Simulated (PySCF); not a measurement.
# C2H3BCl3N (B(CNMe)Cl3) at 5 levels

Aim: a comparison of 5 runs (B3LYP/6-31G*, PBE/def2-SVP, TPSS/6-31+G*, B3LYP/6-311G**) of C2H3BCl3N (B(CNMe)Cl3). 

The results are computed with PySCF 2.14.0.

## (1) The structure to begin with

The species is C2H3BCl3N (10 atoms), meant as a singlet with charge 0. SMILES: `C[N+]#[C-]->B(Cl)(Cl)Cl`. The shape is that of a GFN2-xTB optimisation.

Bond lengths: B1–C2 1.549 Å, C2–N3 1.154 Å, N3–C4 1.382 Å, B1–Cl8 1.845 Å, B1–Cl9 1.838 Å, B1–Cl10 1.840 Å, C4–H5 1.091 Å, C4–H6 1.091 Å, C4–H7 1.091 Å. Some angles: B1–C2–N3 178.6°, C2–B1–Cl8 103.7°, C2–B1–Cl9 105.7°, C2–B1–Cl10 104.8°, Cl8–B1–Cl9 113.7°, Cl8–B1–Cl10 113.6°, Cl9–B1–Cl10 114.0°, C2–N3–C4 179.9°, N3–C4–H5 109.2°, N3–C4–H6 109.2°.

## (2) Energy and forces at B3LYP/6-31G(d) (spherical functions) (run 1)

job.py

```python
import pyscf.grad
from pyscf import gto, dft

mol = gto.M(
    atom='''
B       -0.010310       0.010400      -2.026230
C       -0.024870       0.017090      -0.477070
N       -0.012870       0.006160       0.676440
C        0.004080      -0.007810       2.058310
H       -1.021920      -0.022000       2.429480
H        0.514850       0.886060       2.419860
H        0.532710      -0.898610       2.401520
Cl       1.785780       0.004160      -2.447390
Cl      -0.884860       1.544010      -2.538490
Cl      -0.882600      -1.539460      -2.496420
''',
    max_memory=1860,
    basis='6-31g*',
    verbose=4,
    spin=0,
)

ks = dft.RKS(mol, xc='b3lyp')
ks.conv_tol = 1e-10
ks.grids.level = 5
ks.kernel()
if not ks.converged:
    ks = ks.newton().run(ks.mo_coeff, ks.mo_occ)

energy = ks.e_tot
print('Final energy', energy)
grad = ks.Gradients().kernel()
dip = ks.dip_moment()
pop, q = ks.mulliken_pop()
```

Command:

```
OMP_NUM_THREADS=1 python job.py
```

The log of the run:

```text
PySCF version 2.14.0

[... 80 lines left out ...]
converged SCF energy = -1538.29072971339
Final energy -1538.2907297133897
[... 12 lines left out ...]
Dipole moment(X, Y, Z, Debye): -0.05436, -0.00015,  8.82945
[... 127 lines left out ...]
charge of    9Cl =     -0.14869
```

Run time: 51 s. Hardware: 1 thread of Intel Xeon 6975P-C (Granite Rapids), shared host; peak memory 1.2 GiB.

## (3) Energy and gradient at B3LYP/6-31G(d) (Cartesian functions) (run 2)

calc.py

```python
import pyscf.grad
from pyscf import gto, dft

mol = gto.M(
    atom='''
B       -0.010310       0.010400      -2.026230
C       -0.024870       0.017090      -0.477070
N       -0.012870       0.006160       0.676440
C        0.004080      -0.007810       2.058310
H       -1.021920      -0.022000       2.429480
H        0.514850       0.886060       2.419860
H        0.532710      -0.898610       2.401520
Cl       1.785780       0.004160      -2.447390
Cl      -0.884860       1.544010      -2.538490
Cl      -0.882600      -1.539460      -2.496420
''',
    basis='6-31g*',
    cart=True,
    max_memory=1860,
    verbose=4,
)

mf = dft.RKS(mol)
mf.xc = 'b3lyp'
mf.grids.level = 5
mf.conv_tol = 1e-10
mf.kernel()
if not mf.converged:
    mf = mf.newton().run(mf.mo_coeff, mf.mo_occ)

e_tot = mf.e_tot
print('E(%s) = %.9f' % ('B3LYP', e_tot))
grad = mf.Gradients().kernel()
mf.analyze()
```

Command:

```
OMP_NUM_THREADS=1 python calc.py
```

The log of the run:

```text
PySCF version 2.14.0

[... 116 lines left out ...]
MO #13  energy= -7.18827864739899  occ= 2
[... 21 lines left out ...]
MO #35  energy= -0.311252241270846 occ= 2
[... 21 lines left out ...]
MO #57  energy= 0.457685959303095  occ= 0
[... 21 lines left out ...]
MO #79  energy= 0.876554392287675  occ= 0
[... 21 lines left out ...]
MO #101 energy= 1.55316791259972   occ= 0
[... 21 lines left out ...]
MO #123 energy= 4.53135957249551   occ= 0
[... 136 lines left out ...]
Dipole moment(X, Y, Z, Debye): -0.05428, -0.00017,  8.82660
```

Run time: 54 s. Hardware: 1 thread of Intel Xeon 6975P-C (Granite Rapids), shared host; peak memory 1.3 GiB.

Run 3 isn't shown in full; the table further down has it.

## (4) Energy and gradient at TPSS/6-31+G(d) (spherical functions) (run 4)

input.py

```python
import pyscf.grad
from pyscf import gto, dft

mol = gto.M(
    atom='''
B     -0.019483     0.019653    -3.829020
C     -0.046997     0.032295    -0.901532
N     -0.024321     0.011641     1.278286
C      0.007710    -0.014759     3.889642
H     -1.931149    -0.041574     4.591052
H      0.972925     1.674411     4.572873
H      1.006676    -1.698127     4.538215
Cl     3.374635     0.007861    -4.624897
Cl    -1.672143     2.917756    -4.797051
Cl    -1.667872    -2.909158    -4.717550
''',
    unit='bohr',
    basis='6-31+g*',
    max_memory=1860,
    charge=0,
    verbose=4,
)

myscf = dft.RKS(mol)
myscf.xc = 'tpss'
myscf.conv_tol = 1e-10
myscf.grids.level = 5
myscf.kernel()
if not myscf.converged:
    myscf = myscf.newton().run(myscf.mo_coeff, myscf.mo_occ)

e_final = myscf.e_tot
print('Final energy', e_final)
grad = myscf.Gradients().kernel()
myscf.analyze()
```

Command:

```
OMP_NUM_THREADS=1 python input.py
```

The log of the run:

```text
PySCF version 2.14.0

[... 117 lines left out ...]
MO #14  energy= -6.9895536669375   occ= 2
[... 25 lines left out ...]
MO #40  energy= -0.0891524732526884 occ= 0
[... 25 lines left out ...]
MO #66  energy= 0.172941469271536  occ= 0
[... 25 lines left out ...]
MO #92  energy= 0.696302911195808  occ= 0
[... 25 lines left out ...]
MO #118 energy= 1.09411601945007   occ= 0
[... 25 lines left out ...]
MO #144 energy= 3.56158484044313   occ= 0
[... 157 lines left out ...]
Dipole moment(X, Y, Z, Debye): -0.04716, -0.00443,  8.63855
```

Wall time 1.7 min (1 thread of Intel Xeon 6975P-C (Granite Rapids), shared host); peak memory 1.6 GiB.

## (5) Energy and forces at B3LYP/6-311G(d,p) (run 5)

calc.py

```python
import pyscf.grad
from pyscf import gto, dft

molecule = gto.Mole()
molecule.atom = '''
B     -0.019483     0.019653    -3.829020
C     -0.046997     0.032295    -0.901532
N     -0.024321     0.011641     1.278286
C      0.007710    -0.014759     3.889642
H     -1.931149    -0.041574     4.591052
H      0.972925     1.674411     4.572873
H      1.006676    -1.698127     4.538215
Cl     3.374635     0.007861    -4.624897
Cl    -1.672143     2.917756    -4.797051
Cl    -1.667872    -2.909158    -4.717550
'''
molecule.unit = 'bohr'
molecule.basis = '6-311g**'
molecule.spin = 0
molecule.charge = 0
molecule.verbose = 3
molecule.max_memory = 1860
molecule.build()

ks = dft.RKS(molecule, xc='b3lyp')
ks.conv_tol = 1e-10
ks.grids.level = 5
ks.kernel()
if not ks.converged:
    ks = ks.newton().run(ks.mo_coeff, ks.mo_occ)

etot = ks.e_tot
print('E = %.10f Eh' % etot)
grad = ks.Gradients().kernel()
ks.analyze()
```

Command:

```
OMP_NUM_THREADS=1 python calc.py
```

The log of the run:

```text
converged SCF energy = -1538.43119240857
[... 32 lines left out ...]
MO #23  energy= -0.800372619243696 occ= 2
[... 28 lines left out ...]
MO #52  energy= 0.231851630858006  occ= 0
[... 28 lines left out ...]
MO #81  energy= 0.86129050989085   occ= 0
[... 28 lines left out ...]
MO #110 energy= 1.51625006469368   occ= 0
[... 28 lines left out ...]
MO #139 energy= 2.73808033963693   occ= 0
[... 28 lines left out ...]
MO #168 energy= 215.727622898166   occ= 0
[... 11 lines left out ...]
Dipole moment(X, Y, Z, Debye): -0.05687,  0.00041,  9.07563
```

Wall time 70 s (1 thread of Intel Xeon 6975P-C (Granite Rapids), shared host); peak memory 2.2 GiB.

## (6) All runs side by side

```
run                               level  Cartesian functions   energy (Eh)  dipole moment (D)  HOMO energy (eV)  LUMO energy (eV)  wall time
  1  B3LYP/6-31G* (spherical functions)                   no  -1538.290730               8.83             -7.46             -1.65       51 s
  2  B3LYP/6-31G* (Cartesian functions)                  yes  -1538.304006               8.83             -7.46             -1.65       54 s
  3                        PBE/def2-SVP                   no  -1536.998145               8.27             -6.13             -2.27       53 s
  4  TPSS/6-31+G* (spherical functions)                   no  -1538.349833               8.64             -6.67             -2.43    1.7 min
  5                      B3LYP/6-311G**                   no  -1538.431192               9.08             -7.71             -1.88       70 s
```

## (7) Summary of results

| quantity | value |
| --- | --- |
| run 5: total energy | -1538.43119 Eh |
| run 5: dipole moment | 9.08 D |
| run 5: HOMO energy | -7.71 eV |
| run 5: LUMO energy | -1.88 eV |
| run 5: HOMO–LUMO gap | 5.83 eV |
| run 5: largest force on an atom | 1.885 eV/Å |

**Reading.** The dipole moment (its size) runs from 8.27 D (PBE/def2-SVP) to 9.08 D (B3LYP/6-311G**). The two ends differ in method and basis. The HOMO–LUMO gap runs from 3.86 eV (PBE/def2-SVP) to 5.83 eV (B3LYP/6-311G**). Totals of different functionals can't be ranked against each other. All runs together took 5.5 min, the longest 1.7 min.
